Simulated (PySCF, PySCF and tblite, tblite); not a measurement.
# 3-aminophenylacetylene (C₈H₇N): conformers and averaged spectra

Which conformers does 3-aminophenylacetylene (C₈H₇N) (`C#Cc1cccc(N)c1`) populate, and what do their averaged NMR parameters look like?

Programs: PySCF 2.14.0 with density-fitted response routines of our own, and tblite 0.8.0. All values are computed, except where a source is named. Atoms count from 0 throughout.

## 1. The molecule as given

16 atoms, charge 0, multiplicity 1; geometry from: MMFF94s geometry.

Bonds of the start (Å): C0–C1 1.22, C0–H9 1.05, C1–C2 1.41, C2–C3 1.39, C2–C8 1.40, C3–C4 1.39, C3–H10 1.10, C4–C5 1.40, C4–H11 1.09, C5–C6 1.40, C5–H12 1.09, C6–C8 1.40, C6–N7 1.38, C8–H15 1.08, N7–H13 1.01, N7–H14 1.01.

## 2. GFN2-xTB relaxation, conformer 1

What the job is given:

```
{"job": {"xc": "GFN2-xTB", "basis": "xTB", "kind": "relax"}, "charge": 0, "multiplicity": 1}
C      3.450500    -1.260700     0.194200
C      2.274600    -0.960400     0.113600
C      0.903400    -0.619500     0.041300
C     -0.076200    -1.609800    -0.027200
C     -1.423900    -1.273400    -0.101800
C     -1.802900     0.073200    -0.141200
C     -0.836700     1.089300    -0.071900
N     -1.206600     2.420900    -0.121700
C      0.516700     0.726300     0.009200
H      4.468600    -1.518700     0.262800
H      0.208800    -2.667200     0.001200
H     -2.185300    -2.051000    -0.158500
H     -2.857200     0.327200    -0.206700
H     -2.185800     2.672300    -0.126900
H     -0.526700     3.156000    -0.017600
H      1.271100     1.504500     0.057700
```

Command:

```sh
OMP_NUM_THREADS=1 python ens_run.py task.json out
```

The driver reads the study from task.json and runs its stages one after another.

What it wrote:

```text
step      E/eV     max force
  0    -640.34864    1.593
  1    -640.31206    4.289
  2    -640.38157    0.379
  3    -640.38849    0.263
  4    -640.39539    0.198
  5    -640.39982    0.123
  6    -640.40095    0.103
  7    -640.40309    0.099
  8    -640.40410    0.100
  9    -640.40539    0.103
 10    -640.40656    0.110
 11    -640.40826    0.121
 12    -640.41067    0.138
 13    -640.41343    0.165
 14    -640.41628    0.119
 15    -640.41813    0.085
 16    -640.41907    0.079
 17    -640.41976    0.074
 18    -640.42036    0.049
 19    -640.42071    0.044
 20    -640.42085    0.028
 21    -640.42085    0.028
 22    -640.42093    0.024
 23    -640.42114    0.024
 24    -640.42121    0.055
 25    -640.42136    0.053
 26    -640.42154    0.033
 27    -640.42172    0.034
 28    -640.42186    0.034
 29    -640.42206    0.034
 30    -640.42223    0.030
 31    -640.42241    0.033
 32    -640.42256    0.037
 33    -640.42267    0.025
 34    -640.42273    0.021
 35    -640.42276    0.019
 36    -640.42279    0.014
 37    -640.42281    0.013
 38    -640.42283    0.010
 39    -640.42284    0.012
 40    -640.42285    0.009
 41    -640.42286    0.009
 42    -640.42287    0.008
 43    -640.42288    0.006
 44    -640.42288    0.005
 45    -640.42289    0.007
 46    -640.42289    0.005
 47    -640.42290    0.005
 48    -640.42290    0.005
 49    -640.42290    0.004
 50    -640.42290    0.003
```

Gain 0.074 eV; displacement 0.06 Å root mean square.

## 3. DFT optimisation, start 1: PBE0-D3(BJ)/def2-SVP

What the job is given:

```
{"job": {"kind": "geom", "xc": "PBE0", "basis": "def2-SVP", "d3": "d3bj", "grid": 1, "maxiter": 40}, "charge": 0, "multiplicity": 1}
C      3.420329    -1.247178     0.202853
C      2.259530    -0.951480     0.124302
C      0.888672    -0.607387     0.028868
C     -0.081658    -1.608634    -0.013614
C     -1.414910    -1.255852    -0.107435
C     -1.792521     0.072508    -0.156963
C     -0.830193     1.083560    -0.114797
N     -1.198618     2.408202    -0.237682
C      0.513590     0.730734    -0.019522
H      4.434646    -1.506074     0.270988
H      0.216322    -2.645168     0.028296
H     -2.172372    -2.025685    -0.139859
H     -2.837106     0.340258    -0.230560
H     -2.156422     2.628962    -0.018807
H     -0.527990     3.090834     0.075859
H      1.271103     1.501345     0.014514
```

What it wrote:

```text
step      E/eV     max force
  0     -9879.69848   1.0738
  1     -9879.75285   0.1844
  2     -9879.75340   0.0176
```

Run time: 45 s. Hardware: 1 thread of Intel Xeon at 2.70GHz, shared host; peak memory 0.64 GiB.

Gain 0.055 eV; displacement 0.03 Å root mean square.

## 4. Shieldings, conformer 1: PBE0/pcSseg-1 in chloroform

What the job is given:

```
{"job": {"xc": "PBE0", "basis": "pcSseg-1", "solvent": "chloroform", "kind": "nmr", "pop": true}, "charge": 0, "multiplicity": 1}
C      3.450881    -1.251587     0.209401
C      2.276630    -0.957192     0.125049
C      0.891486    -0.614454     0.025442
C     -0.086060    -1.622545    -0.011824
C     -1.425592    -1.259538    -0.106916
C     -1.806671     0.076652    -0.165186
C     -0.840339     1.097726    -0.128474
N     -1.206669     2.422558    -0.233030
C      0.510652     0.732763    -0.033158
H      4.490014    -1.513508     0.283694
H      0.213660    -2.670041     0.034967
H     -2.194922    -2.035034    -0.135956
H     -2.864675     0.341114    -0.243253
H     -2.162744     2.649860     0.003218
H     -0.535948     3.107243     0.088243
H      1.282700     1.504926    -0.005777
```

What it wrote:

```text
coarse grid: 14096 points
cycle   1  E = -363.1826419718  dE =  1.539e+00  |g| = 4.273e-01  |ddm| = 4.138e+00
cycle   2  E = -363.1940348746  dE = -1.139e-02  |g| = 3.916e-01  |ddm| = 9.410e-01
cycle   3  E = -363.2300489051  dE = -3.601e-02  |g| = 5.955e-02  |ddm| = 3.560e-01
cycle   4  E = -363.2306643483  dE = -6.154e-04  |g| = 3.238e-02  |ddm| = 8.061e-02
cycle   5  E = -363.2309305112  dE = -2.662e-04  |g| = 1.043e-02  |ddm| = 3.950e-02
cycle   6  E = -363.2309553493  dE = -2.484e-05  |g| = 3.086e-03  |ddm| = 9.891e-03
cycle   7  E = -363.2309573065  dE = -1.957e-06  |g| = 1.324e-03  |ddm| = 3.016e-03
final grid: 138264 points
cycle   8  E = -363.2826103488  dE = -3.759e-05  |g| = 7.554e-03  |ddm| = 7.438e-02
cycle   9  E = -363.2826074703  dE =  2.878e-06  |g| = 8.558e-03  |ddm| = 1.577e-02
cycle  10  E = -363.2826236304  dE = -1.616e-05  |g| = 1.705e-03  |ddm| = 7.927e-03
cycle  11  E = -363.2826243824  dE = -7.520e-07  |g| = 3.983e-04  |ddm| = 1.765e-03
cycle  12  E = -363.2826244171  dE = -3.476e-08  |g| = 1.453e-04  |ddm| = 3.947e-04
cycle  13  E = -363.2826244220  dE = -4.837e-09  |g| = 4.463e-05  |ddm| = 1.503e-04
cycle  14  E = -363.2826244225  dE = -4.740e-10  |g| = 1.213e-05  |ddm| = 5.194e-05
converged SCF energy = -363.2826244225

GIAO shielding tensors (ppm)
atom      isotropic    diamagn.    paramagn.     s11        s22        s33       span
  0 C       98.589     259.115    -160.526     36.883     47.478    211.405    174.522
  1 C       96.247     247.758    -151.511    -12.429      1.980    299.190    311.619
  2 C       57.551     258.938    -201.387    -44.554     50.726    166.481    211.035
  3 C       57.891     248.272    -190.380    -42.595     48.283    167.987    210.582
  4 C       49.275     253.035    -203.760    -60.740     34.402    174.164    234.904
  5 C       65.922     252.490    -186.568    -21.146     54.945    163.967    185.113
  6 C       31.979     252.723    -220.744    -57.159      0.429    152.667    209.825
  7 N      188.856     316.693    -127.838    153.145    165.541    247.881     94.736
  8 C       62.532     250.138    -187.605    -22.406     54.751    155.252    177.658
  9 H       27.846      32.474      -4.628     23.413     24.090     36.036     12.623
 10 H       24.272      30.297      -6.025     20.948     24.155     27.714      6.767
 11 H       23.920      28.934      -5.014     20.727     24.740     26.294      5.566
 12 H       24.473      30.413      -5.940     20.860     24.735     27.823      6.963
 13 H       27.662      29.658      -1.996     20.801     26.151     36.034     15.233
 14 H       27.647      30.750      -3.103     20.685     26.593     35.665     14.980
 15 H       24.344      31.850      -7.506     20.281     23.390     29.361      9.080
```

It took 50 s on 1 thread of Intel Xeon at 2.70GHz, shared host; peak memory 1 GiB.

This run: HOMO -6.07 eV, LUMO -0.96 eV; dipole 2.90 D.

The fields below are evaluated on a grid from the run's orbitals.

Frontier orbitals at PBE0/pcSseg-1, with the share of their density that lies nearest to each atom:

```csv
orbital,energy (eV),lies on
HOMO,-6.07,"N7 26 %; C3 19 %; C5, C6 about 12 % each"
LUMO,-0.96,"C0, C2, C5 about 16 % each; C8 13 %; C1 8 %"
```

ELF in a plane through or near 16 of the atoms.

Ten even steps from '0' (0.00) to '9' (1.00):
```
0000000000000000000000000000
0000000000000000000000000000
0000000000000000000000000000
0000000000000000000000000000
0000000000003710298300000000
0000000121029980599500000000
0002874554019990298531000000
0008998687305863362998100000
0008996483637137186898100000
0001776657922854350020000000
0000146875813405972000000000
0000024542188415219990000000
0000001100456657869991000000
0000000007996712517970000000
0000000019995189900000000000
0000000004960199940000000000
0000000000000089920000000000
0000000000000001000000000000
0000000000000000000000000000
0000000000000000000000000000
```
The map spans 14.5 Å across and 11.0 Å up, centred on the molecule. Atoms in the plane (x, y in Å): C0 (-3.6, 0.7), C1 (-2.4, 0.4), C2 (-1.1, -0.1), C3 (-0.8, -1.4), C4 (0.6, -1.8), C5 (1.6, -0.9), C6 (1.3, 0.5), N7 (2.3, 1.4), C8 (-0.1, 0.9), H9 (-4.6, 1.1), H10 (-1.6, -2.2), H11 (0.8, -2.9), H12 (2.6, -1.2), H13 (3.2, 1.1), H14 (2.1, 2.4), H15 (-0.3, 2.0).

On the surface of density 0.002 e/bohr³ the electrostatic potential runs from -1.14 V near C1 to 2.12 V near H13.

## 5. Single-point energy, conformer 1: PBE0/def2-SVPD in chloroform

The job, as its differences from that of step 4:

```diff
@@ -1,2 +1,2 @@
-{"job": {"xc": "PBE0", "basis": "pcSseg-1", "solvent": "chloroform", "kind": "nmr", "pop": true}, "charge": 0, "multiplicity": 1}
+{"job": {"xc": "PBE0", "basis": "def2-SVPD", "solvent": "chloroform", "kind": "sp"}, "charge": 0, "multiplicity": 1}
 C      3.450881    -1.251587     0.209401
```

What it wrote:

```text
coarse grid: 14096 points
cycle   1  E = -362.9892821975  dE =  1.448e+00  |g| = 4.080e-01  |ddm| = 2.332e+01
cycle   2  E = -362.9989072049  dE = -9.625e-03  |g| = 3.758e-01  |ddm| = 4.704e+00
cycle   3  E = -363.0340654291  dE = -3.516e-02  |g| = 5.710e-02  |ddm| = 1.931e+00
cycle   4  E = -363.0346420133  dE = -5.766e-04  |g| = 3.126e-02  |ddm| = 3.049e-01
cycle   5  E = -363.0349058172  dE = -2.638e-04  |g| = 8.772e-03  |ddm| = 1.652e-01
cycle   6  E = -363.0349244059  dE = -1.859e-05  |g| = 2.577e-03  |ddm| = 2.906e-02
cycle   7  E = -363.0349257548  dE = -1.349e-06  |g| = 1.216e-03  |ddm| = 1.381e-02
final grid: 138264 points
cycle   8  E = -363.0857376668  dE = -4.256e-05  |g| = 7.242e-03  |ddm| = 3.952e-01
cycle   9  E = -363.0857338985  dE =  3.768e-06  |g| = 8.483e-03  |ddm| = 9.059e-02
cycle  10  E = -363.0857504169  dE = -1.652e-05  |g| = 1.798e-03  |ddm| = 3.795e-02
cycle  11  E = -363.0857512751  dE = -8.582e-07  |g| = 3.795e-04  |ddm| = 6.435e-03
cycle  12  E = -363.0857513083  dE = -3.321e-08  |g| = 1.294e-04  |ddm| = 2.210e-03
cycle  13  E = -363.0857513122  dE = -3.916e-09  |g| = 4.400e-05  |ddm| = 7.025e-04
cycle  14  E = -363.0857513127  dE = -4.551e-10  |g| = 1.306e-05  |ddm| = 1.965e-04
converged SCF energy = -363.0857513127
```

Wall time 33 s (1 thread of Intel Xeon at 2.70GHz, shared host); peak memory 0.98 GiB.

Key values: HOMO -6.09 eV, LUMO -0.99 eV; dipole 2.85 D.

## 6. Couplings, conformer 1: B3LYP/pcSseg-1+pcJ-1

The job, as its differences from that of step 5:

```diff
@@ -1,2 +1,2 @@
-{"job": {"xc": "PBE0", "basis": "def2-SVPD", "solvent": "chloroform", "kind": "sp"}, "charge": 0, "multiplicity": 1}
+{"job": {"xc": "B3LYP", "basis": {"default": "pcSseg-1", "H": "pcJ-1"}, "nuclei": ["H", "F", "P", "Si", "B"], "kind": "j"}, "charge": 0, "multiplicity": 1}
 C      3.450881    -1.251587     0.209401
```

What it wrote:

```text
coarse grid: 14096 points
cycle   1  E = -363.5918567910  dE =  1.461e+00  |g| = 5.058e-01  |ddm| = 4.121e+00
cycle   2  E = -363.5896077658  dE =  2.249e-03  |g| = 5.261e-01  |ddm| = 1.049e+00
cycle   3  E = -363.6575829614  dE = -6.798e-02  |g| = 8.460e-02  |ddm| = 5.129e-01
cycle   4  E = -363.6588052768  dE = -1.222e-03  |g| = 5.046e-02  |ddm| = 1.137e-01
cycle   5  E = -363.6594068841  dE = -6.016e-04  |g| = 1.865e-02  |ddm| = 5.318e-02
cycle   6  E = -363.6594871672  dE = -8.028e-05  |g| = 5.485e-03  |ddm| = 1.846e-02
cycle   7  E = -363.6594943016  dE = -7.134e-06  |g| = 2.093e-03  |ddm| = 6.898e-03
final grid: 138264 points
cycle   8  E = -363.7309237445  dE = -3.663e-05  |g| = 7.742e-03  |ddm| = 5.193e-02
cycle   9  E = -363.7308970758  dE =  2.667e-05  |g| = 1.273e-02  |ddm| = 1.750e-02
cycle  10  E = -363.7309362746  dE = -3.920e-05  |g| = 3.193e-03  |ddm| = 1.189e-02
cycle  11  E = -363.7309387321  dE = -2.458e-06  |g| = 4.653e-04  |ddm| = 2.383e-03
cycle  12  E = -363.7309387744  dE = -4.231e-08  |g| = 2.357e-04  |ddm| = 6.654e-04
cycle  13  E = -363.7309387890  dE = -1.464e-08  |g| = 6.504e-05  |ddm| = 2.713e-04
cycle  14  E = -363.7309387901  dE = -1.099e-09  |g| = 1.376e-05  |ddm| = 7.226e-05
cycle  15  E = -363.7309387902  dE = -3.956e-11  |g| = 4.621e-06  |ddm| = 1.572e-05
converged SCF energy = -363.7309387902

Indirect spin-spin couplings (Hz)
  i      j    bonds     total        FC       PSO       DSO        SD
  9 H   10 H    5      0.279     0.487     0.435    -0.643         -
  9 H   11 H    6     -0.366    -0.213     0.658    -0.811         -
  9 H   12 H    7      0.229     0.400     0.670    -0.841         -
  9 H   15 H    5      0.283     0.485     0.400    -0.602         -
 10 H   11 H    3      8.550     8.758     0.163    -0.371         -
 10 H   12 H    4      0.506     0.810     1.445    -1.749         -
 10 H   13 H    6     -0.268    -0.049     1.032    -1.251         -
 10 H   14 H    6     -0.247    -0.027     1.045    -1.266         -
 10 H   15 H    4      1.080     1.386     1.520    -1.826         -
 11 H   12 H    3      9.005     9.222     0.064    -0.281         -
 11 H   14 H    5      0.313     0.556     1.282    -1.525         -
 11 H   15 H    5      0.234     0.545     1.486    -1.797         -
 12 H   14 H    4     -0.364    -0.010     1.758    -2.113         -
 12 H   15 H    4      2.242     2.558     1.571    -1.887         -
 13 H   14 H    2     -0.475    -0.790     5.525    -5.210         -
 13 H   15 H    4     -0.337     0.007     1.724    -2.067         -
```

It took 49 s on 1 thread of Intel Xeon at 2.70GHz, shared host; peak memory 1.1 GiB.

This run: HOMO -5.83 eV, LUMO -1.00 eV; dipole 2.33 D.

(Part 1 of 2 ends here.)
